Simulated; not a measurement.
# BaMgF4: the cell at several levels of theory, part 2 of 3

The system is BaMgF4 built on the fluorite host prototype, a generated structure that needn't be the ground state.

Plane waves.

## Step 3: Relaxation with r2SCAN

The cell of step 2 is the starting point.

The input, input.yaml:

```yaml
crystal:
  lattice:
    - [2.075316422, 1.1981844933, 6.1628865428]
    - [-2.075316422, 1.1981844933, 6.1628865428]
    - [0.0, -2.3963689914, 6.1628865418]
  atoms:
    - { symbol: Ba, position: [0.0, 0.0, 0.0] }
    - { symbol: F, position: [0.1404949021, 0.1404949021, 0.1404949021] }
    - { symbol: F, position: [0.3924785376, 0.3924785376, 0.3924785376] }
    - { symbol: Mg, position: [0.5, 0.5, 0.5] }
    - { symbol: F, position: [0.6075214624, 0.6075214624, 0.6075214624] }
    - { symbol: F, position: [0.8595050979, 0.8595050979, 0.8595050979] }
kpoints:
  mp_grid: { grid: [6, 6, 6] }
hamiltonian:
  xc: r2scan
scf:
  occupations: { method: fermi_dirac, width: 0.02 }
relax:
  f_tol: 0.005
  cell: {}
output:
  write_density: true
  write_potential: true
  elf: true
  volumetric_format: npy
```

The run is started by

```sh
dft run input.yaml --threads 4 --pin off --max-ram 6451MiB --backend cpu --events-out ev --progress --plain --runs-dir out
```

The program printed:

```text
Warning: RAYON_NUM_THREADS=4 ignored (pool sized by the plan → 4); use --threads N
basis.fft_grid_basis auto: the FFT boxes are laid along the combinations [[1, -1, 0], [0, 1, 0], [0, -1, 1]] of the cell's own vectors, 4.151, 6.612 and 4.151 Å long. The dense box has 32×50×32 points. Along the cell's own vectors, as sized, it would have 50×50×50, 2.44 times as many. Of the 12 symmetry operations that the crystal satisfies within crystal.symmetry.tolerance (time reversal apart; of a slab, those that keep its plane) the dense box along the cell's own vectors carries 12, and the one as laid loses 8 of those. basis.fft_grid_basis: typed keeps the cell's own vectors: state it where this run's energies or levels are differenced outside the engine with another run's, or held beside a run that keeps those vectors. Those combinations have planes normal to reciprocal vector 3, as the cell's own vectors have. Each planar average written beside output.write_density, output.write_potential has a row for each plane of the box: 32. The volumetric files lie along those combinations, not along the cell's own vectors: a cube or XSF file states them, and fields.json those of NumPy files.
Engine: dft, aarch64-unknown-linux-gnu
Pseudopotentials: kind: paw
Pseudopotential: Ba, paw, valence charge 10, recommended cutoff 500 eV (meta_gga), Ba.paw
Pseudopotential: F, paw, valence charge 7, recommended cutoff 500 eV (meta_gga), F.paw
Pseudopotential: Mg, paw, valence charge 10, recommended cutoff 500 eV (meta_gga), Mg.paw
Functional definition: r2SCAN
  parameter k0 = 0.174
  parameter k1 = 0.065
  parameter a1 = 4.9479
  exchange = r2scan_x(k0 = k0, k1 = k1, a1 = a1)
  correlation = r2scan_c
Crystal: 6 atoms, lattice volume = 91.948 Å³
Basis set: ecut = 500 eV, 2321 PW (Γ), FFT grids on a1−a2, a2, −a2+a3, exchange–correlation on 128×200×128 points (64 copies of the dense FFT grid, shifted against one another)
Bands: 30, of which v1, the nominal top of the filled ones, is band 24 counted from 1 (23 counted from 0)
Symmetry: 12 space group operations
Space group: R-3m (ITA 166), of the structure as read, at distance tolerance 4.5e-5 Å
k-points: 32 of 216
Non-local potential: Ba, projectors of the file, l = 0: 3, l = 1: 2, l = 2: 2, l = 3: 2
Non-local potential: F, projectors of the file, l = 0: 2, l = 1: 2, l = 2: 1
Non-local potential: Mg, projectors of the file, l = 0: 3, l = 1: 2, l = 2: 1
PAW form: soft (Blöchl's): semilocal exchange-correlation on the pseudo side does not see the compensation charge
PAW frozen core: Ba, regenerated for the run's functional (the file was generated under x = pbe(κ = 0.804, μ = 0.2195149727645171), c = pbe(β = 0.06672455060314922))
PAW frozen core: F, regenerated for the run's functional (the file was generated under x = pbe(κ = 0.804, μ = 0.2195149727645171), c = pbe(β = 0.06672455060314922))
PAW frozen core: Mg, regenerated for the run's functional (the file was generated under x = pbe(κ = 0.804, μ = 0.2195149727645171), c = pbe(β = 0.06672455060314922))
PAW one-centre angular grid: Ba, 302 points (default); XC on 160 Gauss nodes
PAW one-centre angular grid: F, 302 points (default); XC on 160 Gauss nodes
PAW one-centre angular grid: Mg, 302 points (default); XC on 224 Gauss nodes
Initial density: superposition of atomic densities (neutral atoms: chi_scale 0, normalization atom), corrected by the library's trained network
Initial wavefunctions: pseudopotential atomic-orbital guess
Functional: x = r2scan, c = r2scan; τ floored in thin density (d = 2e-4 eV/Å³)
SCF iter   1: F=—  HF=-11140.742593 eV  |F-HF|=—  |Δ(HF+E_count)|=         —  Δρ=9.62e-3  dr2=8.04e-2  dr2_τ=1.27e-1  ethr=1.77e-3  ⟨swp⟩=10.1  Hψ=5477  notcnv=0  defer=1
preconditioner: auto → Resta (q_TF=auto, 2.448 Å⁻¹)  ε∞=2.9  [insulator: Δε(μ)=6.288 eV  Ē_g=17.659 eV  σ=0.020 eV  W_gap=1.00  n_scr=28 (ndim 8)  ℏωp=24.5 eV  f_vac=0.104  D(μ)=0.00/eV (n_scr^D=0)  ε∞_Penn≈2.9]
SCF iter   2: F=—  HF=-11140.878524 eV  |F-HF|=—  |Δ(HF+E_count)|=   1.36e-1  Δρ=4.27e-3  dr2=6.91e-3  dr2_τ=1.87e-3  ethr=1.68e-4  ⟨swp⟩=3.0  Hψ=2113  notcnv=0  defer=48
SCF iter   3: F=—  HF=-11140.877728 eV  |F-HF|=—  |Δ(HF+E_count)|=   7.95e-4  Δρ=1.63e-3  dr2=1.79e-3  dr2_τ=2.01e-4  ethr=1.44e-5  ⟨swp⟩=2.0  Hψ=1606  notcnv=0  defer=48
SCF iter   4: F=—  HF=-11140.877321 eV  |F-HF|=—  |Δ(HF+E_count)|=   4.08e-4  Δρ=3.20e-4  dr2=5.99e-5  dr2_τ=8.13e-6  ethr=3.74e-6  ⟨swp⟩=2.0  Hψ=1572  notcnv=0  defer=48
SCF iter   5: F=—  HF=-11140.877329 eV  |F-HF|=—  |Δ(HF+E_count)|=   7.74e-6  Δρ=1.20e-4  dr2=8.61e-6  dr2_τ=9.35e-7  ethr=1.25e-7  ⟨swp⟩=2.0  Hψ=1648  notcnv=0  defer=48
SCF iter   6: F=—  HF=-11140.877328 eV  |F-HF|=—  |Δ(HF+E_count)|=   8.56e-7  Δρ=4.27e-5  dr2=1.04e-6  dr2_τ=1.35e-7  ethr=1.79e-8  ⟨swp⟩=2.0  Hψ=1520  notcnv=0  defer=48
SCF iter   7: F=-11140.877328 eV  HF=-11140.877328 eV  |F-HF|=8.08e-9  |Δ(HF+E_count)|=   7.15e-8  Δρ=7.77e-6  dr2=3.84e-8  dr2_τ=4.40e-9  ethr=2.08e-10  ⟨swp⟩=7.0  Hψ=6673  notcnv=0
SCF 1 converged in 7 iterations: F = -11140.877328 eV  dr2 = 3.84e-8
relax step   1: F+E_penalty+E_count = -11140.87732762 eV  Δ(F+E_penalty+E_count) = +0.000e0 eV  max|allowed force component| = 1.237e-1 eV/Å  Δτ_max = 0.0000 Å  P = -2.382 GPa  Ω = 91.948 Å³  (7 SCF iters, dr2 threshold 1.00e-7 eV, accepted)
Crystal: 6 atoms, lattice volume = 88.296 Å³
Basis set: ecut = 500 eV, 2231 PW (Γ), FFT grids on a1−a2, a2, −a2+a3, exchange–correlation on 128×200×128 points (64 copies of the dense FFT grid, shifted against one another)
Initial density: handed on by an earlier stage of this run
Initial wavefunctions: those handed on with the density
iter 1 solved again at ethr=2.93e-5 eV; its pass at ethr=3.10e-3 eV (dr2=1.41e-2 eV) is discarded
SCF iter   1: F=—  HF=-11140.877775 eV  |F-HF|=—  |Δ(HF+E_count)|=         —  Δρ=3.08e-3  dr2=1.40e-2  dr2_τ=8.31e-2  ethr=2.93e-5  ⟨swp⟩=2.7  Hψ=6064  notcnv=0
preconditioner: auto → Resta (q_TF=auto, 2.465 Å⁻¹)  ε∞=3.0  [insulator: Δε(μ)=6.192 eV  Ē_g=17.693 eV  σ=0.020 eV  W_gap=1.00  n_scr=22 (ndim 8)  ℏωp=25.0 eV  f_vac=0.096  D(μ)=0.00/eV (n_scr^D=0)  ε∞_Penn≈3.0]
SCF iter   2: F=—  HF=-11140.896564 eV  |F-HF|=—  |Δ(HF+E_count)|=   1.88e-2  Δρ=1.67e-3  dr2=3.88e-3  dr2_τ=1.98e-4  ethr=2.92e-5  ⟨swp⟩=3.8  Hψ=2019  notcnv=0
SCF iter   3: F=—  HF=-11140.895602 eV  |F-HF|=—  |Δ(HF+E_count)|=   9.62e-4  Δρ=7.51e-4  dr2=7.47e-4  dr2_τ=4.45e-5  ethr=8.09e-6  ⟨swp⟩=3.0  Hψ=1668  notcnv=0
SCF iter   4: F=—  HF=-11140.895458 eV  |F-HF|=—  |Δ(HF+E_count)|=   1.44e-4  Δρ=2.09e-4  dr2=3.83e-5  dr2_τ=3.17e-6  ethr=1.56e-6  ⟨swp⟩=2.2  Hψ=1624  notcnv=0
SCF iter   5: F=—  HF=-11140.895473 eV  |F-HF|=—  |Δ(HF+E_count)|=   1.48e-5  Δρ=6.26e-5  dr2=2.30e-6  dr2_τ=3.68e-7  ethr=7.98e-8  ⟨swp⟩=2.0  Hψ=1596  notcnv=0
SCF iter   6: F=-11140.895475 eV  HF=-11140.895475 eV  |F-HF|=1.96e-7  |Δ(HF+E_count)|=   1.98e-6  Δρ=3.13e-5  dr2=5.17e-7  dr2_τ=5.12e-8  ethr=1.25e-9  ⟨swp⟩=9.0  Hψ=6989  notcnv=0
SCF 2 converged in 6 iterations: F = -11140.895475 eV  dr2 = 5.17e-7
  Residual-converged pass: ⟨swp⟩=1.0  Hψ=1088  notcnv=0  max |occ|·‖R‖ = 7.1e-9 eV (tolerance 1.0e-8 eV)  dr2=5.17e-7  dr2_τ=5.12e-8  dr2_onsite=4.29e-8  max |Δocc| = 0.0e0
relax step   2: F+E_penalty+E_count = -11140.89547452 eV  Δ(F+E_penalty+E_count) = -1.815e-2 eV  max|allowed force component| = 2.581e-1 eV/Å  Δτ_max = 0.0177 Å  P = +0.598 GPa  Ω = 88.296 Å³  energy of the carried Pulay correction = +2.142e-3 eV  (6 SCF iters, dr2 threshold 6.00e-7 eV, accepted)
Crystal: 6 atoms, lattice volume = 88.709 Å³
iter 1 solved again at ethr=1.07e-5 eV; its pass at ethr=3.10e-3 eV (dr2=5.12e-3 eV) is discarded
SCF iter   1: F=—  HF=-11140.869243 eV  |F-HF|=—  |Δ(HF+E_count)|=         —  Δρ=3.43e-3  dr2=4.98e-3  dr2_τ=1.57e-1  ethr=1.07e-5  ⟨swp⟩=2.2  Hψ=5703  notcnv=0
preconditioner: auto → Resta (q_TF=auto, 2.463 Å⁻¹)  ε∞=3.0  [insulator: Δε(μ)=6.169 eV  Ē_g=17.605 eV  σ=0.020 eV  W_gap=1.00  n_scr=22 (ndim 8)  ℏωp=24.9 eV  f_vac=0.104  D(μ)=0.00/eV (n_scr^D=0)  ε∞_Penn≈3.0]
SCF iter   2: F=—  HF=-11140.905930 eV  |F-HF|=—  |Δ(HF+E_count)|=   3.67e-2  Δρ=1.63e-3  dr2=8.86e-4  dr2_τ=2.01e-4  ethr=1.04e-5  ⟨swp⟩=3.1  Hψ=1983  notcnv=0
SCF iter   3: F=—  HF=-11140.905904 eV  |F-HF|=—  |Δ(HF+E_count)|=   2.62e-5  Δρ=6.58e-4  dr2=2.01e-4  dr2_τ=3.64e-5  ethr=1.85e-6  ⟨swp⟩=2.0  Hψ=1741  notcnv=0
SCF iter   4: F=—  HF=-11140.905885 eV  |F-HF|=—  |Δ(HF+E_count)|=   1.87e-5  Δρ=1.32e-4  dr2=2.23e-5  dr2_τ=1.33e-6  ethr=4.18e-7  ⟨swp⟩=2.1  Hψ=1474  notcnv=0
SCF iter   5: F=—  HF=-11140.905882 eV  |F-HF|=—  |Δ(HF+E_count)|=   3.29e-6  Δρ=5.37e-5  dr2=1.29e-6  dr2_τ=2.20e-7  ethr=4.64e-8  ⟨swp⟩=2.0  Hψ=1551  notcnv=0
SCF iter   6: F=-11140.905882 eV  HF=-11140.905882 eV  |F-HF|=2.72e-7  |Δ(HF+E_count)|=   3.32e-7  Δρ=2.63e-5  dr2=3.46e-7  dr2_τ=3.70e-8  ethr=1.25e-9  ⟨swp⟩=8.8  Hψ=6600  notcnv=0
SCF 3 converged in 6 iterations: F = -11140.905882 eV  dr2 = 3.46e-7
relax step   3: F+E_penalty+E_count = -11140.90588199 eV  Δ(F+E_penalty+E_count) = -1.041e-2 eV  max|allowed force component| = 2.571e-2 eV/Å  Δτ_max = 0.0348 Å  P = +0.002 GPa  Ω = 88.709 Å³  energy of the carried Pulay correction = +1.892e-3 eV  (6 SCF iters, dr2 threshold 6.00e-7 eV, accepted)
Crystal: 6 atoms, lattice volume = 88.733 Å³
iter 1 solved again at ethr=1.29e-7 eV; its pass at ethr=3.10e-3 eV (dr2=6.20e-5 eV) is discarded
SCF iter   1: F=—  HF=-11140.905627 eV  |F-HF|=—  |Δ(HF+E_count)|=         —  Δρ=4.54e-4  dr2=6.35e-5  dr2_τ=2.56e-3  ethr=1.29e-7  ⟨swp⟩=2.4  Hψ=5560  notcnv=0
preconditioner: auto → Resta (q_TF=auto, 2.463 Å⁻¹)  ε∞=3.0  [insulator: Δε(μ)=6.158 eV  Ē_g=17.611 eV  σ=0.020 eV  W_gap=1.00  n_scr=22 (ndim 8)  ℏωp=24.9 eV  f_vac=0.103  D(μ)=0.00/eV (n_scr^D=0)  ε∞_Penn≈3.0]
SCF iter   2: F=—  HF=-11140.905995 eV  |F-HF|=—  |Δ(HF+E_count)|=   3.68e-4  Δρ=1.83e-4  dr2=7.29e-6  dr2_τ=2.92e-6  ethr=1.29e-7  ⟨swp⟩=2.0  Hψ=1824  notcnv=0
SCF iter   3: F=—  HF=-11140.905997 eV  |F-HF|=—  |Δ(HF+E_count)|=   1.95e-6  Δρ=5.80e-5  dr2=8.96e-7  dr2_τ=2.74e-7  ethr=1.52e-8  ⟨swp⟩=2.9  Hψ=1724  notcnv=0
SCF iter   4: F=—  HF=-11140.905998 eV  |F-HF|=—  |Δ(HF+E_count)|=   7.72e-7  Δρ=1.16e-5  dr2=8.27e-8  dr2_τ=9.40e-9  ethr=1.87e-9  ⟨swp⟩=2.0  Hψ=1551  notcnv=0
SCF iter   5: F=-11140.905998 eV  HF=-11140.905998 eV  |F-HF|=1.72e-9  |Δ(HF+E_count)|=   2.41e-8  Δρ=4.69e-6  dr2=1.08e-8  dr2_τ=1.40e-9  ethr=8.61e-11  ⟨swp⟩=7.8  Hψ=6018  notcnv=0
SCF 4 converged in 5 iterations: F = -11140.905998 eV  dr2 = 1.08e-8
relax step   4: F+E_penalty+E_count = -11140.90599779 eV  Δ(F+E_penalty+E_count) = -1.158e-4 eV  max|allowed force component| = 3.606e-3 eV/Å  Δτ_max = 0.0041 Å  P = -0.009 GPa  Ω = 88.733 Å³  energy of the carried Pulay correction = +1.878e-3 eV  (5 SCF iters, dr2 threshold 4.13e-8 eV, accepted)
Basis set: ecut = 500 eV, 2231 PW (Γ), FFT grids on a1−a2, a2, −a2+a3, exchange–correlation on 120×192×120 points (64 copies of the dense FFT grid, shifted against one another)
Initial wavefunctions: pseudopotential atomic-orbital guess (no wavefunctions were taken with the density)
iter 1 solved again at ethr=1.22e-6 eV; its pass at ethr=3.10e-3 eV (dr2=5.83e-4 eV) is discarded
SCF iter   1: F=—  HF=-11140.903854 eV  |F-HF|=—  |Δ(HF+E_count)|=         —  Δρ=1.46e-4  dr2=1.88e-6  dr2_τ=6.84e-6  ethr=1.22e-6  ⟨swp⟩=3.3  Hψ=8075  notcnv=0
eigensolver tolerance schedule: the retry pair's looser diagonalisation over-reported the residual by 310.01 of it (diagonalisation noise at 0.14 of the residual, at the tolerance the schedule requests for it); recorded, not acted on — ethr = c·dr2/N_el stays at c = 1.0e-1
preconditioner: auto → Resta (q_TF=auto, 2.463 Å⁻¹)  ε∞=3.0  [insulator: Δε(μ)=6.156 eV  Ē_g=17.610 eV  σ=0.020 eV  W_gap=1.00  n_scr=22 (ndim 8)  ℏωp=24.9 eV  f_vac=0.100  D(μ)=0.00/eV (n_scr^D=0)  ε∞_Penn≈3.0]
SCF iter   2: F=—  HF=-11140.903858 eV  |F-HF|=—  |Δ(HF+E_count)|=   4.41e-6  Δρ=7.40e-5  dr2=5.72e-7  dr2_τ=9.43e-7  ethr=3.91e-9  ⟨swp⟩=2.1  Hψ=1622  notcnv=0
SCF iter   3: F=—  HF=-11140.903859 eV  |F-HF|=—  |Δ(HF+E_count)|=   1.09e-6  Δρ=1.93e-5  dr2=1.04e-7  dr2_τ=3.92e-8  ethr=1.19e-9  ⟨swp⟩=2.0  Hψ=1569  notcnv=0
SCF iter   4: F=—  HF=-11140.903859 eV  |F-HF|=—  |Δ(HF+E_count)|=   1.06e-9  Δρ=1.72e-6  dr2=1.48e-9  dr2_τ=1.98e-10  ethr=2.16e-10  ⟨swp⟩=2.0  Hψ=1570  notcnv=0
SCF iter   5: F=—  HF=-11140.903859 eV  |F-HF|=—  |Δ(HF+E_count)|=  8.80e-10  Δρ=4.92e-7  dr2=1.30e-10  dr2_τ=2.08e-11  ethr=3.09e-12  ⟨swp⟩=2.0  Hψ=1620  notcnv=0
SCF iter   6: F=-11140.903859 eV  HF=-11140.903859 eV  |F-HF|=1.46e-11  |Δ(HF+E_count)|=  2.55e-11  Δρ=1.69e-7  dr2=1.81e-11  dr2_τ=1.30e-12  ethr=1.00e-12  ⟨swp⟩=6.0  Hψ=4520  notcnv=0
SCF 5 converged in 6 iterations: F = -11140.903859 eV  dr2 = 1.81e-11
relax step   5: F+E_penalty+E_count = -11140.90385911 eV  Δ(F+E_penalty+E_count) = +2.139e-3 eV  max|allowed force component| = 3.731e-3 eV/Å  Δτ_max = 0.0000 Å  P = +0.017 GPa  Ω = 88.733 Å³  stress off target by 2.87e-2 GPa  SCF on the basis re-selected at this cell (its energy is not comparable with the rows above)  (6 SCF iters)
basis re-selected at this cell: Δ(F+E_penalty+E_count) = +2.139e-3 eV, ΔP = +0.026 GPa vs the last step (what re-selecting the basis moved, of the pressure what is left beyond the Pulay correction that the steps carried, after the strain that the cell walked since its last selection, with what the two solves' SCF thresholds leave and, on support functions, any second-order correction that the steps lacked; it is no measure of the basis error at this ecutwfc). The dense FFT grid was sized anew with the basis: this SCF ran on 30×48×30 points, the steps before it on 32×50×32, so part of this shift can come from that change (see relax.cell in the input reference). This SCF's stress stands 2.87e-2 GPa from its target on what of the cell is left free (relax.cell.stress_tol is 5.00e-2 GPa) and its largest allowed force component is 3.73e-3 eV/Å (relax.f_tol is 5.00e-3 eV/Å): within both
SCF converged after 6 iterations
Free energy (F): -11140.903859 eV
Harris-Foulkes:  -11140.903859 eV  (|F-HF|=1.46e-11)
Internal energy: -11140.903859 eV  (E = F + TS)
E sigma→0 (E₀):  -11140.903859 eV
Fermi energy:    7.118567 eV
--- Per-component energies (eV) ---
  E_band       = -528.527001
  E_kinetic    = 1083.255864
  E_local      = -4324.750351  (includes V_loc(G=0)·N_el)
  E_nonlocal   = 442.174538
  E_hartree    = 1621.171469
  E_xc         = -505.471354
  E_vxc        = -658.131520  (∫ρ·V_xc dr)
  E_paw        = -6360.865145  (= ΣΔE_a)
  E_vpaw       = -357.962140  (= ΣTr[D̂ρ^β])
  E_aug_tail   = 0.004279  (compensation charges beyond the density's cutoff)
  E_vtau       = 44.539163  (kinetic-family band-sum trace: ∫τ·v_τ [+ j·A + Jᵃ·Aᵃ] dr)
  E_ewald      = -3096.341800
  E_core_change = -0.081358  (= ΣΔE_core)
  E_smearing   = -0.000000  (= −TS)
  E_closure    = 0.000000  (closes the sum)
  Σ components = -11140.903859   (vs F -11140.903859, Δ=0.00e0)
--- Forces (eV/Å), atoms counted from 1 ---
  atom   1  Ba    -0.00000000    -0.00000000    -0.00000000
  atom   2  F      0.00000000    -0.00000000     0.00241730
  atom   3  F      0.00000000    -0.00000000     0.00373067
  atom   4  Mg     0.00000000     0.00000000     0.00000000
  atom   5  F      0.00000000     0.00000000    -0.00373067
  atom   6  F      0.00000000     0.00000000    -0.00241730
  max |Σ_I F_I| component: 2.04e-30 eV/Å
--- Stress (GPa, compression-positive) ---
        0.028727       0.000000       0.000000
        0.000000       0.028727       0.000000
        0.000000       0.000000      -0.005443
  P = ⅓ Tr σ = 0.0173 GPa (0.173 kbar)
--- Band table (eV; the first three rows and the last of 32) ---
  k-point 0: bands = ["-71.2382", "-36.3429", "-36.3429", "-36.3322", "-20.9919", "-18.6854", "-18.2201", "-16.9490", "-16.2555", "-5.3025", "-5.3025", "-5.0658", "0.1184", "0.5143", "0.5143", "0.6586", "1.4535", "1.4535", "2.3142", "2.3142", "2.8621", "3.4013", "3.5826", "3.5826", "10.1672", "12.5628", "12.5628", "13.2616", "13.6851", "15.2645"]
  k-point 1: bands = ["-71.2382", "-36.3434", "-36.3430", "-36.3322", "-20.8972", "-18.6853", "-18.3312", "-16.9045", "-16.3020", "-5.4253", "-5.3926", "-5.1215", "0.1565", "0.5349", "0.5881", "0.8450", "1.3657", "1.4421", "2.3104", "2.3236", "2.7251", "3.4488", "3.6293", "3.6643", "10.8330", "11.7984", "12.8360", "13.3549", "14.1721", "15.3395"]
  k-point 2: bands = ["-71.2382", "-36.3442", "-36.3432", "-36.3321", "-20.6759", "-18.7219", "-18.5485", "-16.7899", "-16.4199", "-5.6864", "-5.5613", "-5.1877", "0.1949", "0.5467", "0.6311", "1.0459", "1.4392", "1.5459", "2.2223", "2.2818", "2.5602", "3.5703", "3.7415", "3.8131", "11.0105", "12.4651", "13.3278", "13.5456", "14.5117", "15.1404"]
  k-point 31: bands = ["-71.2382", "-36.3429", "-36.3429", "-36.3322", "-20.9779", "-18.7456", "-18.1847", "-16.9827", "-16.2056", "-5.3036", "-5.3036", "-5.0500", "0.2068", "0.4952", "0.4952", "0.5356", "1.4800", "1.4800", "2.3457", "2.3457", "2.7653", "3.3698", "3.5488", "3.5488", "11.2392", "11.7788", "12.5120", "12.5120", "14.7778", "15.1644"]
--- Relaxed structure (4 steps of the walk, 4 accepted, 1 SCFs on fresh bases) ---
  F+E_penalty+E_count = -11140.90385911 eV   max|allowed force component| = 3.731e-3 eV/Å   (the final SCF, on the basis selected at the relaxed cell)
  cell:  # Å, volume = 88.7327 Å³
    - [2.0445345558740513, 1.1804125745535587, 6.1277960975161685]
    - [-2.0445345558740513, 1.1804125745535587, 6.1277960975161685]
    - [1.4218098764564377e-33, -2.360825154050569, 6.127796096563899]
  atoms:
    - { symbol: Ba, position: [1.172829391552554e-20, 1.1728293915525491e-20, 1.1728293961419764e-20] }
    - { symbol: F, position: [0.14123570876391664, 0.14123570876391664, 0.14123570876391667] }
    - { symbol: F, position: [0.3931858406595894, 0.3931858406595894, 0.39318584065958945] }
    - { symbol: Mg, position: [0.4999999999999999, 0.4999999999999999, 0.49999999999999994] }
    - { symbol: F, position: [0.6068141593404105, 0.6068141593404105, 0.6068141593404106] }
    - { symbol: F, position: [0.8587642912360831, 0.8587642912360831, 0.8587642912360833] }
```

It took 19 s on 4 threads of Arm Neoverse V2, shared host; peak memory 0.71 GiB.

Ionic steps:

```
step  energy change (meV/atom)  largest force (eV/Å)  pressure (GPa)  volume (Å³/atom)
   1                       0.0                0.1237           -2.38            15.325
   2                      -3.0                0.2581            0.60            14.716
   3                      -4.8                0.0257            0.00            14.785
   4                      -4.8                0.0036           -0.01            14.789
   5                      -4.4                0.0037            0.02            14.789
```

Step 5 solves the same cell on a plane-wave basis chosen anew, so the energy can jump there without a move.

The table lists every geometry solved, with passes on a fresh basis, whose energies don't compare exactly with the rows above.

```
                       before   after   change
                a (Å)   4.151   4.089  -1.48 %
                c (Å)  18.489  18.383  -0.57 %
     volume (Å³/atom)  15.325  14.789  -3.50 %
shortest distance (Å)   1.988   1.964  -1.22 %
          space group    R-3m    R-3m     same
```

The maps below are laid out on this run's own conventional cell (a, b, c = 4.089, 4.089, 18.383 Å).

Density in a lattice plane of the grid's cell (edges 4.09 and 18.38 Å, at 0.000 of the third edge), which holds Ba and F and Mg.

Values in e/Å³, 12 rows by 6 columns:
```
 0.28  0.12  0.05  0.07  0.05  0.12
 4.59  0.66  0.08  0.10  0.08  0.65
 0.01  0.01  0.05  0.10  0.05  0.01
 0.17  0.09  0.19  0.40  0.19  0.09
 5.39  0.73  0.05  0.03  0.05  0.73
27.42  1.04  0.08  0.12  0.08  1.04
 5.39  0.73  0.05  0.03  0.05  0.73
 0.17  0.09  0.19  0.40  0.19  0.09
 0.01  0.01  0.05  0.10  0.05  0.01
 4.59  0.65  0.08  0.10  0.08  0.66
 0.28  0.12  0.05  0.07  0.05  0.12
 0.18  1.34  0.20  0.04  0.20  1.34
```
Columns run along the first of these edges and rows up along the second, over one cell in 6 and 12 even steps from the bottom left corner. Atoms in the plane (fractional): Ba at (0.00, 0.00), F at (1.00, 0.14), F at (1.00, 0.39), Mg at (1.00, 0.50), F at (1.00, 0.61), F at (1.00, 0.86).

ELF in the same plane.

Ten even steps from '0' (0.00) to '9' (0.85):
```
980308
740004
690009
510201
000000
000100
833823
590009
210101
130003
210101
590009
832833
000100
000000
510201
690009
740004
980308
094049
```
Columns run along the first of these edges and rows up along the second, over one cell in 6 and 20 even steps from the bottom left corner. Atoms in the plane (fractional): Ba at (0.00, 0.00), F at (1.00, 0.14), F at (1.00, 0.39), Mg at (1.00, 0.50), F at (1.00, 0.61), F at (1.00, 0.86).

Both are smooth fields of the valence electrons: close to the nuclei they are not physical.

The highest ELF values outside the cores: 0.83 in the shell around F, 0.7 Å from F.

[end of part 2 of 3]
